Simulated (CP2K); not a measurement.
# InN2H9 (SMILES [H][In]([H])([H])(<-[NH3])<-[NH3]): IPEA1-xTB

Aim: the vertical electron affinity of InN2H9 at IPEA1-xTB, from 2 runs. 

The results are computed with CP2K 2026.2.

1 further run of the same task is left out (set aside as unsound or not needed).

### 1 The system as given

The species is InN2H9 (12 atoms), meant as a singlet with charge 0. As SMILES, `[H][In]([H])([H])(<-[NH3])<-[NH3]`. Geometry: a GFN1-xTB relaxation, a rough one for these elements and not checked as a minimum.

Bond lengths: N2–H3 1.008 Å, N2–H4 1.008 Å, N2–H5 1.008 Å, N6–H7 1.008 Å, N6–H8 1.008 Å, N6–H9 1.008 Å, In1–H10 1.711 Å, In1–H11 1.711 Å, In1–H12 1.711 Å. Angles: H3–N2–H4 107.9°, H3–N2–H5 107.9°, H4–N2–H5 107.9°, H7–N6–H8 107.8°, H7–N6–H9 107.8°, H8–N6–H9 107.8°, H10–In1–H11 120.1°, H10–In1–H12 119.8°, H11–In1–H12 120.1°.

### 2 The energy at IPEA1-xTB

The input, calc.inp:

```
&GLOBAL
 PROJECT_NAME calc
 RUN_TYPE ENERGY
 PRINT_LEVEL MEDIUM
&END GLOBAL

&FORCE_EVAL
 METHOD QS
 &DFT
  CHARGE 0
  MULTIPLICITY 1
  &QS
   METHOD XTB
   EPS_DEFAULT 1.0E-10
   &XTB
    GFN_TYPE TBLITE
    &TBLITE
     METHOD IPEA1
    &END TBLITE
    CHECK_ATOMIC_CHARGES F
   &END XTB
  &END QS
  &POISSON
   PERIODIC NONE
   POISSON_SOLVER ANALYTIC
  &END POISSON
  &SCF
   SCF_GUESS ATOMIC
   EPS_SCF 1.0E-06
   MAX_SCF 150
   ADDED_MOS 4
   &DIAGONALIZATION
    ALGORITHM STANDARD
   &END DIAGONALIZATION
   &MIXING
    METHOD DIRECT_P_MIXING
    ALPHA 0.4
   &END MIXING
  &END SCF
  &PRINT
   &MOMENTS
    PERIODIC F
    REFERENCE COM
    MAX_MOMENT 1
   &END MOMENTS
   &MO ON
    ENERGIES T
    OCCUPATION_NUMBERS T
    NDIGITS 6
    &EACH
     QS_SCF 0
    &END EACH
    ADD_LAST NUMERIC
   &END MO
   &HIRSHFELD OFF
   &END HIRSHFELD
  &END PRINT
 &END DFT
 &SUBSYS
  &CELL
   ABC [angstrom] 10.7 11 14.1
   PERIODIC NONE
  &END CELL
  &COORD
   In     4.972385     5.498395     7.048200
   N      4.957575     5.478145     9.709640
   H      4.017105     5.551195    10.064790
   H      5.488645     6.251815    10.078080
   H      5.359935     4.627185    10.070110
   N      4.978235     5.518545     4.390870
   H      4.036765     5.521295     4.030590
   H      5.447845     4.706395     4.021920
   H      5.448085     6.335815     4.033690
   H      6.682895     5.489905     7.056500
   H      4.121305     6.982415     7.057620
   H      4.115965     4.017585     7.034400
  &END COORD
 &END SUBSYS
&END FORCE_EVAL
```

Started as:

```sh
$ OMP_NUM_THREADS=1 cp2k.psmp -i calc.inp -o calc.out
```

The log of the run:

```text
CP2K| version string:                                       CP2K version 2026.2
[...]
 GLOBAL| Method name                                                        CP2K
[...]
 GLOBAL| Run type                                                         ENERGY
[...]
                             - Atoms:                                         12
[...]
                             - Spherical basis functions:                     37
[...]
 Number of electrons:                                                         22
[...]
  *** SCF run converged in    13 steps ***
[...]
  Fermi energy:                                                -0.29717012191022
[...]
 TB_DIPOLE| Moment [Debye]         -0.01640122       0.00813319      -0.00972198
 TB_DIPOLE| Derivative [a.u.]       0.00000000       0.00000000       0.00000000
[...]
 ENERGY| Total FORCE_EVAL ( QS ) energy [hartree]            -14.177189753636634
[...]
```

Wall time 0.9 s (1 thread of Intel Xeon 6975P-C (Granite Rapids), shared host); peak memory 0.19 GiB.

### 3 The doublet anion at the same level

The input, run.inp:

```
&FORCE_EVAL
   METHOD Quickstep
   &DFT
      CHARGE -1
      MULTIPLICITY 2
      UNRESTRICTED_KOHN_SHAM T
      &QS
         METHOD XTB
         EPS_DEFAULT 1.0E-10
         &XTB
            GFN_TYPE TBLITE
            &TBLITE
               METHOD IPEA1
            &END TBLITE
            CHECK_ATOMIC_CHARGES F
         &END XTB
      &END QS
      &POISSON
         PERIODIC NONE
         POISSON_SOLVER ANALYTIC
      &END POISSON
      &SCF
         SCF_GUESS ATOMIC
         EPS_SCF 1.0E-06
         MAX_SCF 150
         ADDED_MOS 4
         &DIAGONALIZATION
            ALGORITHM STANDARD
         &END DIAGONALIZATION
         &MIXING
            METHOD DIRECT_P_MIXING
            ALPHA 0.4
         &END MIXING
         &SMEAR ON
            METHOD FERMI_DIRAC
            ELECTRONIC_TEMPERATURE [K] 300
         &END SMEAR
      &END SCF
      &PRINT
         &MOMENTS
            PERIODIC F
            REFERENCE COM
            MAX_MOMENT 1
         &END MOMENTS
         &MO ON
            ENERGIES T
            OCCUPATION_NUMBERS T
            NDIGITS 6
            &EACH
               QS_SCF 0
            &END EACH
            ADD_LAST NUMERIC
         &END MO
         &HIRSHFELD OFF
         &END HIRSHFELD
      &END PRINT
   &END DFT
   &SUBSYS
      &CELL
         ABC 10.7 11 14.1
         PERIODIC NONE
      &END CELL
      &COORD
         In     4.972385     5.498395     7.048200
         N      4.957575     5.478145     9.709640
         H      4.017105     5.551195    10.064790
         H      5.488645     6.251815    10.078080
         H      5.359935     4.627185    10.070110
         N      4.978235     5.518545     4.390870
         H      4.036765     5.521295     4.030590
         H      5.447845     4.706395     4.021920
         H      5.448085     6.335815     4.033690
         H      6.682895     5.489905     7.056500
         H      4.121305     6.982415     7.057620
         H      4.115965     4.017585     7.034400
      &END COORD
   &END SUBSYS
&END FORCE_EVAL

&GLOBAL
   PROJECT_NAME run
   RUN_TYPE ENERGY
   PRINT_LEVEL MEDIUM
&END GLOBAL
```

Started as:

```sh
$ OMP_NUM_THREADS=1 cp2k.psmp -i run.inp > run.out 2>&1
```

The log of the run:

```text
CP2K| version string:                                       CP2K version 2026.2
[...]
 GLOBAL| Method name                                                        CP2K
[...]
 GLOBAL| Run type                                                         ENERGY
[...]
                             - Atoms:                                         12
[...]
                             - Spherical basis functions:                     37
[...]
 Number of electrons:                                                         12
[...]
  *** SCF run converged in    18 steps ***
[...]
  Fermi energy:                                                -0.10659525066583
[...]
 TB_DIPOLE| Moment [Debye]         -0.00255518       0.00730872      -0.00788294
 TB_DIPOLE| Derivative [a.u.]       0.00000000       0.00000000       0.00000000
[...]
 ENERGY| Total FORCE_EVAL ( QS ) energy [hartree]            -14.365699891565496
[...]
```

Run time: 0.92 s. Hardware: 1 thread of Intel Xeon 6975P-C (Granite Rapids), shared host; peak memory 0.19 GiB.

### 4 Summary of results

At IPEA1-xTB:

| quantity | value |
| --- | --- |
| singlet InN2H9: total energy | -14.17719 Eh |
| singlet InN2H9: dipole moment (from atomic charges alone) | 0.02 D |
| singlet InN2H9: HOMO energy | -12.09 eV |
| singlet InN2H9: LUMO energy | -7.19 eV |
| singlet InN2H9: HOMO–LUMO gap | 4.90 eV |
| doublet anion: total energy | -14.36570 Eh |
| doublet anion: HOMO energy (highest over α and β) | -3.09 eV |
| doublet anion: LUMO energy (lowest over α and β) | -2.71 eV |
| vertical electron affinity (to the doublet anion) | 5.130 eV |

In words: At fixed nuclei the extra electron is bound by 5.13 eV (495 kJ/mol). A minimal valence basis can't be trusted even for the sign of an electron affinity. xTB total energies overstate such differences by several eV unless an empirical shift is taken off; none is applied here.
